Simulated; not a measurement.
# Ca2PF: lattice vibrations and screening, part 3 of 4

Aim: for Ca2PF, find the equilibrium cell, relax to small forces and stress, get the zone-centre modes and read the electric field gradients at the nuclei.

DFT PBE, scalar-relativistic, plane waves, PAW. The cell was made up by rule, so the compound may not exist in this form.

### Step 5. Relaxing to 0.001 eV/Å

The response runs start from a cell at rest, found with their own mesh and filling of the bands.

input.yaml reads:

```yaml
crystal:
  lattice:
    - [2.0388631599, 1.1771381942, 5.976752011]
    - [-2.0388631599, 1.1771381942, 5.976752011]
    - [0.0, -2.3542763885, 5.976752011]
  atoms:
    - { symbol: Ca, position: [0.2509505239, 0.2509505239, 0.2509505239] }
    - { symbol: Ca, position: [0.7490494761, 0.7490494761, 0.7490494761] }
    - { symbol: P, position: [0.0, 0.0, 0.0] }
    - { symbol: F, position: [0.5, 0.5, 0.5] }
basis:
  ecutwfc: 420
kpoints:
  mp_grid: { grid: [9, 9, 9] }
hamiltonian:
  xc: pbe
scf:
  occupations: { method: fixed }
output:
  forces: true
  stress: true
  eigenvalues: true
relax:
  adjacent_minimum: "off"
  f_tol: 0.001
  max_steps: 60
  cell: { stress_tol: 0.01 }
```

The log of the run:

```text
Warning: RAYON_NUM_THREADS=1 ignored (pool sized by the plan → 1); use --threads N
basis.fft_grid_basis auto: the FFT boxes are laid along the combinations [[1, 0, -1], [0, 1, -1], [0, 0, 1]] of the cell's own vectors, 4.078, 4.078 and 6.424 Å long. The dense box has 30×30×45 points. Along the cell's own vectors, as sized, it would have 45×45×45, 2.25 times as many. Of the 12 symmetry operations that the crystal satisfies within crystal.symmetry.tolerance (time reversal apart; of a slab, those that keep its plane) the dense box along the cell's own vectors carries 12, and the one as laid loses 8 of those. basis.fft_grid_basis: typed keeps the cell's own vectors: state it where this run's energies or levels are differenced outside the engine with another run's, or held beside a run that keeps those vectors.
Engine: dft, x86_64-unknown-linux-gnu
Pseudopotentials: kind: paw
Pseudopotential: Ca, paw, valence charge 10, recommended cutoff 420 eV (normal), Ca.paw
Pseudopotential: P, paw, valence charge 5, recommended cutoff 420 eV (normal), P.paw
Pseudopotential: F, paw, valence charge 7, recommended cutoff 420 eV (normal), F.paw
Functional definition: PBE
  parameter kappa = 0.804
  parameter beta = 0.06672455060314922
  exchange = pbe_x(kappa = kappa, mu = beta*pi^2/3)
  correlation = pbe_c(beta = beta)
Crystal: 4 atoms, lattice volume = 86.066 Å³
Basis set: ecut = 420 eV, 1687 PW (Γ), FFT grids on a1−a3, a2−a3, a3, exchange–correlation on 60×60×90 points (8 copies of the dense FFT grid, shifted against one another)
Bands: 20, of which v1, the nominal top of the filled ones, is band 16 counted from 1 (15 counted from 0)
Symmetry: 12 space group operations
Space group: R-3m (ITA 166), of the structure as read, at distance tolerance 4.4e-5 Å
k-points: 85 of 729
Non-local potential: Ca, projectors of the file, l = 0: 3, l = 1: 2, l = 2: 2
Non-local potential: P, projectors of the file, l = 0: 2, l = 1: 2, l = 2: 2
Non-local potential: F, projectors of the file, l = 0: 2, l = 1: 2, l = 2: 1
PAW form: soft (Blöchl's): semilocal exchange-correlation on the pseudo side does not see the compensation charge
PAW one-centre angular grid: Ca, 110 points (default); XC on 64 Gauss nodes
PAW one-centre angular grid: P, 110 points (default); XC on 64 Gauss nodes
PAW one-centre angular grid: F, 110 points (default); XC on 64 Gauss nodes
Initial density: superposition of atomic densities (neutral atoms: chi_scale 0, normalization atom), corrected by the library's trained network
Initial wavefunctions: pseudopotential atomic-orbital guess
Functional: x = pbe(κ = 0.804, μ = 0.2195149727645171), c = pbe(β = 0.06672455060314922)
SCF iter   1: F=—  HF=-5203.050225 eV  |F-HF|=—  |Δ(HF+E_count)|=         —  Δρ=1.54e-3  dr2=1.56e-3  ethr=1.77e-3  ⟨swp⟩=5.1  Hψ=7622  notcnv=0  defer=139
preconditioner: auto → Resta (q_TF=auto, 2.314 Å⁻¹)  ε∞=5.5  [insulator: Δε(μ)=1.171 eV  Ē_g=7.084 eV  n_scr=22 (ndim 8)  ℏωp=15.0 eV  f_vac=0.000  ε∞_Penn≈5.5]
SCF iter   2: F=—  HF=-5203.050669 eV  |F-HF|=—  |Δ(HF+E_count)|=   4.44e-4  Δρ=9.64e-4  dr2=6.09e-4  ethr=4.88e-6  ⟨swp⟩=3.4  Hψ=4277  notcnv=0  defer=168
SCF iter   3: F=—  HF=-5203.050744 eV  |F-HF|=—  |Δ(HF+E_count)|=   7.52e-5  Δρ=4.88e-4  dr2=1.72e-4  ethr=1.90e-6  ⟨swp⟩=2.0  Hψ=2511  notcnv=0  defer=166
SCF iter   4: F=—  HF=-5203.050798 eV  |F-HF|=—  |Δ(HF+E_count)|=   5.40e-5  Δρ=1.04e-4  dr2=1.61e-5  ethr=5.39e-7  ⟨swp⟩=2.0  Hψ=2302  notcnv=0  defer=160
SCF iter   5: F=—  HF=-5203.050811 eV  |F-HF|=—  |Δ(HF+E_count)|=   1.31e-5  Δρ=5.11e-5  dr2=2.41e-6  ethr=5.03e-8  ⟨swp⟩=2.0  Hψ=2457  notcnv=0  defer=148
SCF iter   6: F=—  HF=-5203.050812 eV  |F-HF|=—  |Δ(HF+E_count)|=   5.20e-7  Δρ=9.87e-6  dr2=1.30e-7  ethr=7.54e-9  ⟨swp⟩=2.0  Hψ=2500  notcnv=0  defer=149
SCF iter   7: F=-5203.050812 eV  HF=-5203.050812 eV  |F-HF|=9.44e-9  |Δ(HF+E_count)|=   4.59e-8  Δρ=3.67e-6  dr2=1.56e-8  ethr=3.13e-10  ⟨swp⟩=11.6  Hψ=11531  notcnv=0
SCF 1 converged in 7 iterations: F = -5203.050812 eV  dr2 = 1.56e-8
relax step   1: F+E_penalty+E_count = -5203.05081195 eV  Δ(F+E_penalty+E_count) = +0.000e0 eV  max|allowed force component| = 4.460e-3 eV/Å  Δτ_max = 0.0000 Å  P = -0.009 GPa  Ω = 86.066 Å³  (7 SCF iters, dr2 threshold 1.00e-7 eV, accepted)
Crystal: 4 atoms, lattice volume = 86.069 Å³
Initial density: handed on by an earlier stage of this run
Initial wavefunctions: those handed on with the density
iter 1 solved again at ethr=1.83e-7 eV; its pass at ethr=3.10e-3 eV (dr2=5.85e-5 eV) is discarded
SCF iter   1: F=—  HF=-5203.050787 eV  |F-HF|=—  |Δ(HF+E_count)|=         —  Δρ=2.19e-4  dr2=6.82e-5  ethr=1.83e-7  ⟨swp⟩=2.2  Hψ=8097  notcnv=0  defer=167
preconditioner: auto → Resta (q_TF=auto, 2.314 Å⁻¹)  ε∞=5.5  [insulator: Δε(μ)=1.196 eV  Ē_g=7.074 eV  n_scr=22 (ndim 8)  ℏωp=15.0 eV  f_vac=0.000  ε∞_Penn≈5.5]
SCF iter   2: F=—  HF=-5203.050785 eV  |F-HF|=—  |Δ(HF+E_count)|=   1.31e-6  Δρ=9.45e-5  dr2=1.20e-5  ethr=1.83e-7  ⟨swp⟩=2.0  Hψ=2854  notcnv=0  defer=43
SCF iter   3: F=—  HF=-5203.050783 eV  |F-HF|=—  |Δ(HF+E_count)|=   1.76e-6  Δρ=2.84e-5  dr2=8.15e-7  ethr=3.74e-8  ⟨swp⟩=2.0  Hψ=2724  notcnv=0  defer=39
SCF iter   4: F=—  HF=-5203.050782 eV  |F-HF|=—  |Δ(HF+E_count)|=   1.51e-6  Δρ=2.04e-5  dr2=2.62e-7  ethr=2.55e-9  ⟨swp⟩=2.0  Hψ=2891  notcnv=0  defer=47
SCF iter   5: F=—  HF=-5203.050782 eV  |F-HF|=—  |Δ(HF+E_count)|=   5.82e-8  Δρ=3.97e-6  dr2=1.04e-8  ethr=8.20e-10  ⟨swp⟩=2.0  Hψ=2757  notcnv=0  defer=47
SCF iter   6: F=-5203.050782 eV  HF=-5203.050782 eV  |F-HF|=5.73e-11  |Δ(HF+E_count)|=   2.61e-9  Δρ=8.03e-7  dr2=8.94e-10  ethr=5.29e-12  ⟨swp⟩=8.9  Hψ=9946  notcnv=0
SCF 2 converged in 6 iterations: F = -5203.050782 eV  dr2 = 8.94e-10
relax step   2: F+E_penalty+E_count = -5203.05078187 eV  Δ(F+E_penalty+E_count) = +3.008e-5 eV  max|allowed force component| = 1.704e-2 eV/Å  Δτ_max = 0.0021 Å  P = +0.032 GPa  Ω = 86.069 Å³  energy of the carried Pulay correction = -2.348e-6 eV  (6 SCF iters, dr2 threshold 1.69e-9 eV, rejected (line search))
Crystal: 4 atoms, lattice volume = 86.062 Å³
iter 1 solved again at ethr=1.22e-7 eV; its pass at ethr=3.10e-3 eV (dr2=3.89e-5 eV) is discarded
SCF iter   1: F=—  HF=-5203.050816 eV  |F-HF|=—  |Δ(HF+E_count)|=         —  Δρ=1.82e-4  dr2=4.66e-5  ethr=1.22e-7  ⟨swp⟩=2.7  Hψ=7947  notcnv=0  defer=167
preconditioner: auto → Resta (q_TF=auto, 2.314 Å⁻¹)  ε∞=5.5  [insulator: Δε(μ)=1.170 eV  Ē_g=7.070 eV  n_scr=22 (ndim 8)  ℏωp=15.0 eV  f_vac=0.000  ε∞_Penn≈5.5]
SCF iter   2: F=—  HF=-5203.050820 eV  |F-HF|=—  |Δ(HF+E_count)|=   3.73e-6  Δρ=7.95e-5  dr2=8.37e-6  ethr=1.22e-7  ⟨swp⟩=2.1  Hψ=2801  notcnv=0  defer=84
SCF iter   3: F=—  HF=-5203.050818 eV  |F-HF|=—  |Δ(HF+E_count)|=   2.25e-6  Δρ=2.80e-5  dr2=6.71e-7  ethr=2.62e-8  ⟨swp⟩=2.0  Hψ=2732  notcnv=0  defer=20
SCF iter   4: F=—  HF=-5203.050819 eV  |F-HF|=—  |Δ(HF+E_count)|=   8.96e-7  Δρ=1.66e-5  dr2=1.90e-7  ethr=2.10e-9  ⟨swp⟩=2.0  Hψ=2842  notcnv=0  defer=27
SCF iter   5: F=—  HF=-5203.050819 eV  |F-HF|=—  |Δ(HF+E_count)|=   3.96e-8  Δρ=3.11e-6  dr2=6.52e-9  ethr=5.94e-10  ⟨swp⟩=2.0  Hψ=2838  notcnv=0  defer=27
SCF iter   6: F=—  HF=-5203.050819 eV  |F-HF|=—  |Δ(HF+E_count)|=   1.65e-9  Δρ=5.53e-7  dr2=4.50e-10  ethr=2.04e-11  ⟨swp⟩=2.1  Hψ=2360  notcnv=0  defer=27
SCF iter   7: F=—  HF=-5203.050819 eV  |F-HF|=—  |Δ(HF+E_count)|=  1.46e-10  Δρ=2.07e-7  dr2=4.71e-11  ethr=1.41e-12  ⟨swp⟩=2.3  Hψ=2531  notcnv=0  defer=27
SCF iter   8: F=—  HF=-5203.050819 eV  |F-HF|=—  |Δ(HF+E_count)|=  4.46e-11  Δρ=4.81e-8  dr2=2.68e-12  ethr=1.00e-12  ⟨swp⟩=1.2  Hψ=1718  notcnv=0  defer=27
SCF iter   9: F=-5203.050819 eV  HF=-5203.050819 eV  |F-HF|=9.09e-13  |Δ(HF+E_count)|=  1.82e-12  Δρ=1.07e-8  dr2=1.18e-13  ethr=1.00e-12  ⟨swp⟩=9.7  Hψ=10631  notcnv=0
SCF 3 converged in 9 iterations: F = -5203.050819 eV  dr2 = 1.18e-13
relax step   3: F+E_penalty+E_count = -5203.05081865 eV  Δ(F+E_penalty+E_count) = -6.696e-6 eV  max|allowed force component| = 2.210e-4 eV/Å  Δτ_max = 0.0004 Å  P = -0.000 GPa  Ω = 86.062 Å³  energy of the carried Pulay correction = +3.168e-6 eV  (9 SCF iters, accepted)
Initial wavefunctions: pseudopotential atomic-orbital guess (no wavefunctions were taken with the density)
iter 1 solved again at ethr=6.91e-7 eV; its pass at ethr=3.10e-3 eV (dr2=2.21e-4 eV) is discarded
SCF iter   1: F=—  HF=-5203.050809 eV  |F-HF|=—  |Δ(HF+E_count)|=         —  Δρ=1.43e-6  dr2=6.47e-10  ethr=6.91e-7  ⟨swp⟩=3.3  Hψ=11888  notcnv=0  defer=168
eigensolver tolerance schedule: the retry pair's looser diagonalisation over-reported the residual by 341733.49 of it (diagonalisation noise at an unbounded share of the residual, at the tolerance the schedule requests for it); recorded, not acted on — ethr = c·dr2/N_el stays at c = 1.0e-1
preconditioner: auto → Resta (q_TF=auto, 2.314 Å⁻¹)  ε∞=5.5  [insulator: Δε(μ)=1.177 eV  Ē_g=7.072 eV  n_scr=22 (ndim 8)  ℏωp=15.0 eV  f_vac=0.000  ε∞_Penn≈5.5]
SCF iter   2: F=—  HF=-5203.050823 eV  |F-HF|=—  |Δ(HF+E_count)|=   1.45e-5  Δρ=9.06e-7  dr2=2.54e-10  ethr=2.02e-12  ⟨swp⟩=4.9  Hψ=4954  notcnv=0  defer=161
SCF iter   3: F=—  HF=-5203.050823 eV  |F-HF|=—  |Δ(HF+E_count)|=  9.82e-11  Δρ=5.56e-7  dr2=6.12e-11  ethr=1.00e-12  ⟨swp⟩=2.0  Hψ=1979  notcnv=0  defer=161
SCF iter   4: F=—  HF=-5203.050823 eV  |F-HF|=—  |Δ(HF+E_count)|=  1.36e-10  Δρ=1.98e-7  dr2=1.81e-11  ethr=1.00e-12  ⟨swp⟩=1.1  Hψ=1712  notcnv=0  defer=161
SCF iter   5: F=-5203.050823 eV  HF=-5203.050823 eV  |F-HF|=0.00e0  |Δ(HF+E_count)|=  5.46e-12  Δρ=2.35e-8  dr2=3.15e-13  ethr=1.00e-12  ⟨swp⟩=12.9  Hψ=13793  notcnv=0
SCF 4 converged in 5 iterations: F = -5203.050823 eV  dr2 = 3.15e-13
relax step   4: F+E_penalty+E_count = -5203.05082333 eV  Δ(F+E_penalty+E_count) = -4.681e-6 eV  max|allowed force component| = 2.186e-4 eV/Å  Δτ_max = 0.0000 Å  P = -0.000 GPa  Ω = 86.062 Å³  stress off target by 1.62e-3 GPa  SCF on the basis re-selected at this cell (its energy is not comparable with the rows above)  (5 SCF iters)
basis re-selected at this cell: Δ(F+E_penalty+E_count) = -4.681e-6 eV, ΔP = -0.000 GPa vs the last step (what re-selecting the basis moved, of the pressure what is left beyond the Pulay correction that the steps carried, after the strain that the cell walked since its last selection, with what the two solves' SCF thresholds leave and, on support functions, any second-order correction that the steps lacked; it is no measure of the basis error at this ecutwfc). This SCF's stress stands 1.62e-3 GPa from its target on what of the cell is left free (relax.cell.stress_tol is 1.00e-2 GPa) and its largest allowed force component is 2.19e-4 eV/Å (relax.f_tol is 1.00e-3 eV/Å): within both
SCF converged after 5 iterations
Free energy (F): -5203.050823 eV
Harris-Foulkes:  -5203.050823 eV  (|F-HF|=0.00e0)
Internal energy: -5203.050823 eV  (E = F + TS)
E sigma→0 (E₀):  -5203.050823 eV
Fermi energy:    6.528065 eV
--- Per-component energies (eV) ---
  E_band       = -309.652107
  E_kinetic    = 834.143245
  E_local      = -2146.066284  (includes V_loc(G=0)·N_el)
  E_nonlocal   = 234.811892
  E_hartree    = 738.939789
  E_xc         = -418.008818
  E_vxc        = -508.243254  (∫ρ·V_xc dr)
  E_paw        = -2486.216270  (= ΣΔE_a)
  E_vpaw       = -202.179324  (= ΣTr[D̂ρ^β])
  E_aug_tail   = 0.002041  (compensation charges beyond the density's cutoff)
  E_ewald      = -1960.656418
  E_smearing   = -0.000000  (= −TS)
  E_closure    = 0.000000  (closes the sum)
  Σ components = -5203.050823   (vs F -5203.050823, Δ=0.00e0)
--- Forces (eV/Å), atoms counted from 1 ---
  atom   1  Ca     0.00000000     0.00000000    -0.00021861
  atom   2  Ca    -0.00000000    -0.00000000     0.00021861
  atom   3  P     -0.00000000     0.00000000    -0.00000000
  atom   4  F      0.00000000     0.00000000    -0.00000000
  max |Σ_I F_I| component: 5.42e-20 eV/Å
--- Stress (GPa, compression-positive) ---
        0.000692       0.000000      -0.000000
        0.000000       0.000692       0.000000
       -0.000000       0.000000      -0.001616
  P = ⅓ Tr σ = -0.0001 GPa (-0.001 kbar)
--- Band table (eV; the first three rows and the last of 85) ---
  k-point 0: bands = ["-33.7813", "-33.7590", "-17.0293", "-14.9128", "-14.7768", "-14.7589", "-14.7589", "-14.7282", "-14.7282", "-2.1335", "1.2259", "1.3254", "1.3254", "5.1249", "6.5281", "6.5281", "7.7048", "9.6055", "9.6055", "10.3091"]
  k-point 1: bands = ["-33.7799", "-33.7589", "-17.0286", "-14.9163", "-14.7809", "-14.7683", "-14.7605", "-14.7315", "-14.7282", "-2.0760", "1.2579", "1.3038", "1.3211", "5.1439", "6.1139", "6.4774", "7.9572", "9.5207", "9.7931", "10.4391"]
  k-point 2: bands = ["-33.7761", "-33.7591", "-17.0270", "-14.9181", "-14.7948", "-14.7916", "-14.7643", "-14.7402", "-14.7320", "-1.9179", "1.2174", "1.3096", "1.3417", "5.2201", "5.4356", "6.3661", "8.3326", "9.2669", "10.2794", "10.5735"]
  k-point 84: bands = ["-33.7704", "-33.7685", "-17.0285", "-14.8949", "-14.8039", "-14.7571", "-14.7542", "-14.7391", "-14.7379", "-2.0776", "1.2767", "1.3304", "1.4932", "4.4790", "6.1775", "6.4295", "8.8781", "9.3763", "10.0501", "10.3234"]
--- Relaxed structure (3 steps of the walk, 2 accepted, 1 SCFs on fresh bases) ---
  F+E_penalty+E_count = -5203.05082333 eV   max|allowed force component| = 2.186e-4 eV/Å   (the final SCF, on the basis selected at the relaxed cell)
  cell:  # Å, volume = 86.0625 Å³
    - [2.039053636213203, 1.1772481657431153, 5.975386856772481]
    - [-2.039053636213203, 1.1772481657431153, 5.975386856772481]
    - [2.922963277327183e-34, -2.3544963315362195, 5.975386856762633]
  atoms:
    - { symbol: Ca, position: [0.2509717657817913, 0.2509717657817913, 0.25097176578179126] }
    - { symbol: Ca, position: [0.7490282342182087, 0.7490282342182087, 0.7490282342182086] }
    - { symbol: P, position: [-7.558468284751171e-22, -7.558468284751181e-22, -7.558468284381226e-22] }
    - { symbol: F, position: [0.5, 0.5, 0.49999999999999994] }
```

It took 29 s on 1 thread of an x86-64 CPU, shared host; peak memory 0.53 GiB.

Relaxation path:

| step | energy from step 1 (eV/cell) | largest force component (eV/Å) | pressure (GPa) | volume (Å³) |
| --- | --- | --- | --- | --- |
| 1 | 0.0000 | 0.0045 | -0.01 | 86.07 |
| 2 | 0.0000 | 0.0170 | 0.03 | 86.07 |
| 3 | 0.0000 | 0.0002 | 0.00 | 86.06 |
| 4 | 0.0000 | 0.0002 | 0.00 | 86.06 |

Step 1 is the start. Step 4 repeats the geometry before it on a plane-wave basis chosen anew for that cell, so its energy need not be comparable with the rows above.

Lengths and angles in the start's conventional setting:

|  | before | after | change |
| --- | --- | --- | --- |
| a (Å) | 4.078 | 4.078 | 0.0 % |
| b (Å) | 4.078 | 4.078 | 0.0 % |
| c (Å) | 17.930 | 17.926 | 0.0 % |
| volume (Å³/atom) | 21.52 | 21.52 | 0.0 % |
| shortest distance (Å) | 2.779 | 2.779 | 0.0 % |
| space group (0.01 Å) | R-3m | R-3m | same |

The run keeps the 12 symmetry operations of the start, so it could not have lowered the symmetry.

[end of part 3 of 4]
